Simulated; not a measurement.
**Sn2PbO3: a closer look at a trial structure**

Aim: for this structure of Sn2PbO3, see whether it has a gap, which orbitals make up the states near it and how charge is shared, tighten the relaxation, test it by its phonons and get its elastic tensor.

Program: an electronic-structure code. Level of theory: DFT PBE, scalar-relativistic, plane waves, PAW. These are calculated values, not measurements.

1 further run of the same task is left out (set aside as unsound or not needed).

## Step 1: The system as given

The structure is tetragonal, space group P4/nmm (No. 129). The conventional cell has a = 3.924 Å, b = 3.924 Å, c = 15.903 Å, α = 90.00°, β = 90.00°, γ = 90.00°. Around Sn (site symmetry 4mm) lie 4 O at 2.27 Å. Around Pb (site symmetry 4mm) lie 4 O at 2.32 Å. O (site symmetry 2mm) has 2 Sn at 2.27 Å and 2 Pb at 2.32 Å as nearest neighbours. Around O (site symmetry -4m2) lie 4 Sn at 2.27 Å.

As a file:

```xyz
12
Lattice="3.9238 0.0000 0.0000 0.0000 3.9238 0.0000 0.0000 0.0000 15.9031" Properties=species:S:1:pos:R:3 pbc="T T T"
Sn    0.0000    1.9619    1.1436
Sn    0.0000    1.9619    6.5591
Sn    1.9619    0.0000   14.7595
Sn    1.9619    0.0000    9.3440
Pb    0.0000    1.9619   11.7253
Pb    1.9619    0.0000    4.1778
O     0.0000    0.0000   10.4784
O     0.0000    0.0000    0.0000
O     0.0000    0.0000    5.4247
O     1.9619    1.9619   10.4784
O     1.9619    1.9619    0.0000
O     1.9619    1.9619    5.4247
```

The cell was relaxed beforehand at this level, from a generated guess; it is a trial structure. At a tolerance of 0.02 Å it has space group P4/nmm (No. 129); it has 20.40 Å³/atom, an uncorrected energy of -1.20 eV/atom over the elements.

## Step 2: Bands, states and charges

Input file input.yaml:

```yaml
crystal:
  lattice:
    - [3.9238350161, 0.0, 0.0]
    - [0.0, 3.9238350161, 0.0]
    - [0.0, 0.0, 15.9030757944]
  atoms:
    - { symbol: Sn, position: [0.0, 0.5, 0.0719113871] }
    - { symbol: Sn, position: [0.0, 0.5, 0.4124413877] }
    - { symbol: Sn, position: [0.5, 0.0, 0.9280886129] }
    - { symbol: Sn, position: [0.5, 0.0, 0.5875586123] }
    - { symbol: Pb, position: [0.0, 0.5, 0.737298846] }
    - { symbol: Pb, position: [0.5, 0.0, 0.262701154] }
    - { symbol: O, position: [0.0, 0.0, 0.6588898659] }
    - { symbol: O, position: [0.0, 0.0, 0.0] }
    - { symbol: O, position: [0.0, 0.0, 0.3411101341] }
    - { symbol: O, position: [0.5, 0.5, 0.6588898659] }
    - { symbol: O, position: [0.5, 0.5, 0.0] }
    - { symbol: O, position: [0.5, 0.5, 0.3411101341] }
basis:
  ecutwfc: 420
kpoints:
  mp_grid: { grid: [8, 8, 2] }
  band_path:
    path:
      - [[0.0, 0.0, 0.0], [0.0, 0.5, 0.0], [0.5, 0.5, 0.0], [0.0, 0.0, 0.0], [0.0, 0.0, 0.5], [0.0, 0.5, 0.5], [0.5, 0.5, 0.5], [0.0, 0.0, 0.5]]
      - [[0.0, 0.5, 0.0], [0.0, 0.5, 0.5]]
      - [[0.5, 0.5, 0.0], [0.5, 0.5, 0.5]]
    npoints: 10
hamiltonian:
  xc: pbe
scf:
  occupations: { method: gaussian, width: 0.02 }
  n_extra_bands: 30
output:
  forces: true
  stress: true
  eigenvalues: true
  populations: true
  dos: { projected: true, de: 0.02, nscf_kmesh: { grid: [12, 12, 3] } }
  bader: false
  write_density: true
  write_potential: true
  elf: true
  volumetric_format: npy
```

The run is started by

```
dft run input.yaml --threads 1 --pin off --max-ram 2560MiB --backend cpu --events-out ev --progress --plain --runs-dir out
```

The program printed:

```text
Warning: RAYON_NUM_THREADS=1 ignored (pool sized by the plan → 1); use --threads N
scf.n_extra_bands = 30 over 60 filled bands (N_el = 120.0): the run solves 90 bands
Engine: dft, aarch64-unknown-linux-gnu
Pseudopotentials: kind: paw
Pseudopotential: Sn, paw, valence charge 14, recommended cutoff 420 eV (normal), Sn.paw
Pseudopotential: Pb, paw, valence charge 14, recommended cutoff 420 eV (normal), Pb.paw
Pseudopotential: O, paw, valence charge 6, recommended cutoff 420 eV (normal), O.paw
Functional definition: PBE
  parameter kappa = 0.804
  parameter beta = 0.06672455060314922
  exchange = pbe_x(kappa = kappa, mu = beta*pi^2/3)
  correlation = pbe_c(beta = beta)
Crystal: 12 atoms, lattice volume = 244.851 Å³
Basis set: ecut = 420 eV, 4837 PW (Γ), exchange–correlation on 54×54×216 points (8 copies of the dense FFT grid, shifted against one another)
Bands: 90, of which v1, the nominal top of the filled ones, is band 60 counted from 1 (59 counted from 0)
Symmetry: 16 space group operations
Space group: P4/nmm (ITA 129), of the structure as read, at distance tolerance 6.3e-5 Å
k-points: 30 of 128
Non-local potential: Sn, projectors of the file, l = 0: 2, l = 1: 2, l = 2: 2, l = 3: 2
Non-local potential: Pb, projectors of the file, l = 0: 2, l = 1: 2, l = 2: 2, l = 3: 2
Non-local potential: O, projectors of the file, l = 0: 2, l = 1: 2, l = 2: 1
PAW form: soft (Blöchl's): semilocal exchange-correlation on the pseudo side does not see the compensation charge
PAW one-centre angular grid: Sn, 590 points (default); XC on 64 Gauss nodes
PAW one-centre angular grid: Pb, 590 points (default); XC on 64 Gauss nodes
PAW one-centre angular grid: O, 110 points (default); XC on 64 Gauss nodes
Initial density: superposition of atomic densities (neutral atoms: chi_scale 0, normalization atom), corrected by the library's trained network
Initial wavefunctions: pseudopotential atomic-orbital guess
Functional: x = pbe(κ = 0.804, μ = 0.2195149727645171), c = pbe(β = 0.06672455060314922)
SCF iter   1: F=—  HF=-51313.856292 eV  |F-HF|=—  |Δ(HF+E_count)|=         —  Δρ=2.66e-3  dr2=1.53e-1  ethr=1.77e-3  ⟨swp⟩=6.0  Hψ=11975  notcnv=0  defer=375
preconditioner: auto → Resta (q_TF=auto, 2.423 Å⁻¹)  ε∞=2.7  [insulator: Δε(μ)=0.911 eV  Ē_g=20.023 eV  σ=0.020 eV  W_gap=1.00  n_scr=68 (ndim 8)  ℏωp=26.0 eV  f_vac=0.059  D(μ)=0.00/eV (n_scr^D=0)  ε∞_Penn≈2.7]
SCF iter   2: F=—  HF=-51313.834404 eV  |F-HF|=—  |Δ(HF+E_count)|=   2.19e-2  Δρ=3.27e-3  dr2=2.71e-2  ethr=1.27e-4  ⟨swp⟩=2.0  Hψ=3366  notcnv=0  defer=725
SCF iter   3: F=—  HF=-51313.830674 eV  |F-HF|=—  |Δ(HF+E_count)|=   3.73e-3  Δρ=1.16e-3  dr2=4.26e-3  ethr=2.26e-5  ⟨swp⟩=2.0  Hψ=2785  notcnv=0  defer=725
SCF iter   4: F=—  HF=-51313.830589 eV  |F-HF|=—  |Δ(HF+E_count)|=   8.52e-5  Δρ=5.87e-4  dr2=8.30e-4  ethr=3.55e-6  ⟨swp⟩=2.0  Hψ=2820  notcnv=0  defer=725
SCF iter   5: F=—  HF=-51313.830661 eV  |F-HF|=—  |Δ(HF+E_count)|=   7.24e-5  Δρ=1.51e-4  dr2=6.23e-5  ethr=6.92e-7  ⟨swp⟩=2.2  Hψ=3630  notcnv=0  defer=723
SCF iter   6: F=—  HF=-51313.830874 eV  |F-HF|=—  |Δ(HF+E_count)|=   2.12e-4  Δρ=1.02e-4  dr2=2.50e-5  ethr=5.20e-8  ⟨swp⟩=2.0  Hψ=3201  notcnv=0  defer=723
SCF iter   7: F=—  HF=-51313.830874 eV  |F-HF|=—  |Δ(HF+E_count)|=   7.38e-7  Δρ=2.92e-5  dr2=1.75e-6  ethr=2.09e-8  ⟨swp⟩=2.0  Hψ=3203  notcnv=0  defer=723
SCF iter   8: F=—  HF=-51313.830876 eV  |F-HF|=—  |Δ(HF+E_count)|=   1.69e-6  Δρ=6.43e-6  dr2=1.08e-7  ethr=1.46e-9  ⟨swp⟩=2.0  Hψ=3177  notcnv=0  defer=723
SCF iter   9: F=-51313.830876 eV  HF=-51313.830876 eV  |F-HF|=1.21e-8  |Δ(HF+E_count)|=   1.66e-7  Δρ=1.48e-6  dr2=6.08e-9  ethr=8.33e-11  ⟨swp⟩=21.0  Hψ=23966  notcnv=0
SCF 1 converged in 9 iterations: F = -51313.830876 eV  dr2 = 6.08e-9
NSCF: frozen V_eff on 93 k-points
NSCF: frozen V_eff on 56 k-points
SCF converged after 9 iterations
Free energy (F): -51313.830876 eV
Harris-Foulkes:  -51313.830876 eV  (|F-HF|=1.21e-8)
Internal energy: -51313.830876 eV  (E = F + TS)
E sigma→0 (E₀):  -51313.830876 eV
Fermi energy:    8.471708 eV
--- Per-component energies (eV) ---
  E_band       = -628.442330
  E_kinetic    = 2368.451341
  E_local      = -9616.752216  (includes V_loc(G=0)·N_el)
  E_nonlocal   = 861.441998
  E_hartree    = 4635.929732
  E_xc         = -2412.559471
  E_vxc        = -1210.795120  (∫ρ·V_xc dr)
  E_paw        = -38303.915351  (= ΣΔE_a)
  E_vpaw       = -2302.662730  (= ΣTr[D̂ρ^β])
  E_aug_tail   = 0.014366  (compensation charges beyond the density's cutoff)
  E_ewald      = -8846.441274
  E_smearing   = -0.000000  (= −TS)
  E_closure    = -0.000000  (closes the sum)
  Σ components = -51313.830876   (vs F -51313.830876, Δ=0.00e0)
--- Forces (eV/Å), atoms counted from 1 ---
  atom   1  Sn     0.00000000     0.00000000    -0.00222262
  atom   2  Sn     0.00000000     0.00000000     0.00140591
  atom   3  Sn     0.00000000     0.00000000     0.00222262
  atom   4  Sn    -0.00000000     0.00000000    -0.00140591
  atom   5  Pb     0.00000000    -0.00000000    -0.00303310
  atom   6  Pb     0.00000000    -0.00000000     0.00303310
  atom   7  O      0.00000000     0.00000000     0.00096278
  atom   8  O      0.00000000     0.00000000     0.00000000
  atom   9  O     -0.00000000     0.00000000    -0.00096278
  atom  10  O     -0.00000000     0.00000000     0.00096278
  atom  11  O      0.00000000     0.00000000    -0.00000000
  atom  12  O      0.00000000     0.00000000    -0.00096278
  max |Σ_I F_I| component: 5.51e-17 eV/Å
--- Stress (GPa, compression-positive) ---
        0.004537       0.000000       0.000000
        0.000000       0.004537       0.000000
        0.000000       0.000000       0.002670
  P = ⅓ Tr σ = 0.0039 GPa (0.039 kbar)
--- Band table (eV; the first three rows and the last of 30) ---
  k-point 0: bands = ["-14.0735", "-13.7385", "-13.7235", "-13.7235", "-13.7083", "-13.6860", "-13.6728", "-13.6641", "-13.6496", "-13.6496", "-12.8118", "-12.8040", "-12.5811", "-12.5811", "-12.5718", "-12.5679", "-12.5642", "-12.5631", "-12.5631", "-12.5577", "-11.8612", "-10.7731", "-10.7631", "-9.6596", "-9.6358", "-9.6358", "-8.3545", "-8.3545", "-8.3544", "-8.3544", "-8.3190", "-8.3187", "-8.2887", "-8.2887", "-7.3975", "-7.3975", "-0.4464", "-0.1974", "0.4477", "1.9417", "1.9417", "2.0082", "3.2138", "3.2486", "3.2486", "3.2896", "3.2896", "3.7416", "4.5324", "4.7258", "4.7258", "5.7376", "5.7652", "5.9734", "5.9734", "5.9762", "5.9762", "6.6017", "7.0248", "8.0622", "9.3314", "9.4479", "10.2592", "11.5775", "11.5775", "11.9314", "11.9448", "12.1532", "12.1532", "12.4756", "13.2336", "13.2336", "13.5851", "13.5851", "14.9562", "14.9562", "14.9732", "15.0209", "15.6011", "15.7179", "15.7902", "15.7902", "16.1076", "16.7125", "17.5177", "19.3092", "19.9003", "19.9728", "20.0340", "20.3648"]
  k-point 1: bands = ["-14.0735", "-13.7385", "-13.7235", "-13.7235", "-13.7083", "-13.6860", "-13.6728", "-13.6641", "-13.6496", "-13.6496", "-12.8118", "-12.8040", "-12.5811", "-12.5811", "-12.5717", "-12.5679", "-12.5642", "-12.5631", "-12.5631", "-12.5577", "-11.8612", "-10.7732", "-10.7631", "-9.6596", "-9.6358", "-9.6358", "-8.3544", "-8.3544", "-8.3544", "-8.3544", "-8.3191", "-8.3186", "-8.2887", "-8.2887", "-7.3975", "-7.3975", "-0.5063", "-0.0007", "0.2519", "1.9416", "1.9416", "2.3813", "2.6409", "3.2480", "3.2480", "3.2901", "3.2901", "4.0733", "4.5323", "4.7260", "4.7260", "5.7377", "5.7651", "5.9733", "5.9733", "5.9766", "5.9766", "6.2921", "7.3623", "7.9770", "9.3281", "9.4301", "10.2506", "11.5301", "11.5301", "11.8263", "12.0657", "12.5190", "12.5379", "12.5379", "12.5676", "12.5676", "14.3456", "14.3456", "14.4185", "14.4185", "14.7772", "15.0056", "15.6334", "15.8444", "15.8986", "15.8986", "16.0260", "16.7780", "18.2252", "18.6746", "18.8740", "19.9004", "20.1674", "21.0824"]
  k-point 2: bands = ["-14.0658", "-13.7393", "-13.7247", "-13.7214", "-13.7115", "-13.6955", "-13.6821", "-13.6715", "-13.6493", "-13.6453", "-12.8034", "-12.7968", "-12.6031", "-12.5883", "-12.5804", "-12.5744", "-12.5659", "-12.5622", "-12.5599", "-12.5478", "-11.7591", "-10.7081", "-10.6981", "-9.7268", "-9.6549", "-9.6547", "-8.3535", "-8.3535", "-8.3354", "-8.3354", "-8.3123", "-8.3119", "-8.2935", "-8.2935", "-7.4245", "-7.4242", "-0.3896", "-0.1465", "0.4120", "1.9573", "1.9863", "2.0334", "2.8449", "3.1152", "3.2823", "3.3397", "3.3789", "3.6482", "4.3629", "4.6006", "4.8362", "5.5018", "5.5439", "5.8570", "5.8589", "5.8805", "5.9565", "6.8225", "7.0623", "8.1181", "9.6644", "9.7848", "10.6099", "10.8000", "11.1103", "11.7142", "12.0102", "12.2946", "12.5177", "12.6470", "13.0613", "13.3112", "13.3540", "13.6834", "14.2632", "14.9426", "15.0858", "15.2985", "15.4975", "15.7477", "16.0350", "16.5583", "16.8067", "17.3883", "18.2157", "19.3353", "19.7175", "19.8869", "20.0224", "20.6807"]
  k-point 29: bands = ["-13.9910", "-13.9910", "-13.7194", "-13.7194", "-13.6917", "-13.6917", "-13.6400", "-13.6400", "-13.6364", "-13.6364", "-12.7307", "-12.7307", "-12.7101", "-12.7101", "-12.5940", "-12.5940", "-12.5731", "-12.5731", "-12.5267", "-12.5267", "-10.4636", "-10.4636", "-9.9648", "-9.9648", "-9.9559", "-9.9559", "-8.3684", "-8.3684", "-8.2888", "-8.2888", "-8.2610", "-8.2610", "-7.7435", "-7.7435", "-7.7408", "-7.7408", "-0.8388", "-0.8388", "-0.5274", "-0.5274", "0.3099", "0.3099", "2.8770", "2.8770", "3.8709", "3.8709", "4.0157", "4.0157", "5.3692", "5.3692", "5.4434", "5.4434", "5.7120", "5.7120", "6.4849", "6.4849", "6.6880", "6.6880", "6.7816", "6.7816", "8.9510", "8.9510", "9.4407", "9.4407", "10.9724", "10.9724", "11.5953", "11.5953", "12.4824", "12.4824", "12.9143", "12.9143", "13.5804", "13.5804", "13.9176", "13.9176", "14.4520", "14.4520", "15.5450", "15.5450", "16.2489", "16.2489", "17.5807", "17.5807", "18.2610", "18.2610", "19.0798", "19.0798", "20.5722", "20.5722"]
--- Löwdin populations: 12 sites ---
  site symbol       q [e]
     0     Sn     13.1702
     1     Sn     13.1662
     2     Sn     13.1702
     3     Sn     13.1662
     4     Pb     13.2105
     5     Pb     13.2105
     6      O      6.7469
     7      O      6.7588
     8      O      6.7469
     9      O      6.7469
    10      O      6.7588
    11      O      6.7469
  spilling = 0.003342 (of n_electrons = 120.000000)
```

Run time: 3.4 min. Hardware: 1 thread of Arm Neoverse V1, shared host; peak memory 1.3 GiB.

By site:

```csv
atom,Löwdin electrons
Sn1,13.17
Sn2,13.17
Sn3,13.17
Sn4,13.17
Pb5,13.21
Pb6,13.21
O7,6.75
O8,6.76
O9,6.75
O10,6.75
O11,6.76
O12,6.75
```

The Löwdin counts miss 0.40 of the 120 electrons, which the atomic orbitals do not span, so they are no charges.

From bands.tsv, the levels nearest the gap at the path's corners, in eV from the valence-band top:

```tsv
point	band 57	band 58	band 59	band 60	band 61	band 62	band 63	band 64
Γ	-2.15	-1.52	-1.10	-0.06	1.21	1.32	2.13	3.45
X	-1.95	-1.95	-1.17	-1.17	1.90	1.90	2.39	2.39
M	-1.44	-1.44	-1.34	-1.34	0.69	0.69	1.88	1.88
Γ	-2.15	-1.52	-1.10	-0.06	1.21	1.32	2.13	3.45
Z	-2.15	-1.83	-0.76	-0.15	1.20	1.30	2.12	3.40
R	-2.01	-2.01	-1.16	-1.16	1.89	1.89	2.40	2.40
A	-1.44	-1.44	-1.34	-1.34	0.82	0.82	1.31	1.31
Z	-2.15	-1.83	-0.76	-0.15	1.20	1.30	2.12	3.40
X	-1.95	-1.95	-1.17	-1.17	1.90	1.90	2.39	2.39
R	-2.01	-2.01	-1.16	-1.16	1.89	1.89	2.40	2.40
M	-1.44	-1.44	-1.34	-1.34	0.69	0.69	1.88	1.88
A	-1.44	-1.44	-1.34	-1.34	0.82	0.82	1.31	1.31
```

Highest filled and lowest empty level along the path:

```
distance (1/Å)  highest filled (eV)  lowest empty (eV)
          0.00                -0.06               1.21
          0.32                -0.03               1.84
          0.64                -0.79               1.65
          0.96                -1.19               1.88
          1.28                -1.31               1.41
          1.60                -1.34               0.69
          2.05                -0.64               1.60
          2.51                 0.00               1.63
          2.77                -0.07               1.21
          2.85                -0.11               1.20
          2.93                -0.15               1.20
          3.25                -0.05               1.81
          3.57                -0.80               1.61
          3.89                -1.18               1.88
          4.21                -1.31               1.41
          4.53                -1.34               0.82
          4.99                -0.65               1.60
          5.44                -0.04               1.64
          5.68                -1.17               1.90
          5.76                -1.17               1.89
          5.84                -1.16               1.89
          5.90                -1.34               0.70
          5.98                -1.34               0.77
          6.06                -1.34               0.82
```

States per cell in windows of 1 eV, from dos.tsv and pdos.tsv (zero at the valence-band top):

```
from  to  total  Sn 5s  Sn 5p  Pb 6p  O 2p
  -8  -7   3.54   1.12   0.06   0.02  1.40
  -7  -6   3.56   1.21   0.32   0.03  1.64
  -6  -5   4.44   0.47   0.79   0.14  2.75
  -5  -4   7.56   0.19   0.90   0.68  5.54
  -4  -3   7.29   0.15   0.73   0.42  5.78
  -3  -2   8.52   0.61   0.93   0.66  5.83
  -2  -1   6.64   0.87   0.94   0.38  4.06
  -1   0   1.77   0.54   0.28   0.08  0.77
   0   1   0.13   0.00   0.07   0.03  0.01
   1   2   3.33   0.11   1.67   0.52  0.45
   2   3   6.13   0.47   2.22   1.51  1.06
   3   4   4.80   0.32   2.46   0.72  0.75
   4   5   6.43   0.17   2.99   1.48  0.82
   5   6   7.90   0.13   3.26   2.54  1.04
```

A further 77 or so states lie below the table's range.

Density in a lattice plane of the grid's cell (edges 3.92 and 15.90 Å, at 0.000 of the third edge), which holds Sn and Pb and O.

Ten even steps from '0' (0.01 e/Å³) to '9' (13.79 e/Å³):
```
001610
001410
000000
000000
000000
100000
510001
001910
000200
000000
000000
000000
510001
100200
001610
000000
000000
000000
000000
510001
```
Columns run along the first of these edges and rows up along the second, over one cell in 6 and 20 even steps from the bottom left corner. Atoms in the plane (fractional): Sn at (0.50, 0.93), Sn at (0.50, 0.59), Pb at (0.50, 0.26), O at (0.00, 0.66), O at (0.00, 0.00), O at (0.00, 0.34).

ELF in the same plane.

Ten even steps from '0' (0.00) to '9' (0.81):
```
942024
034043
039793
001410
100000
971017
492229
732023
034143
028982
000100
740004
491119
963236
123032
036563
003630
000000
960006
292129
```
Columns run along the first of these edges and rows up along the second, over one cell in 6 and 20 even steps from the bottom left corner. Atoms in the plane (fractional): Sn at (0.50, 0.93), Sn at (0.50, 0.59), Pb at (0.50, 0.26), O at (0.00, 0.66), O at (0.00, 0.00), O at (0.00, 0.34).

Both are smooth fields of the valence electrons: close to the nuclei they are not physical.

The highest ELF values outside the cores: 0.83 in the shell around O, 0.6 Å from O; 0.82 beside Sn, off the lines to its neighbours, 1.6 Å from Sn; 0.62 beside Pb, off the lines to its neighbours, 1.6 Å from Pb.

[end of part 1 of 4]
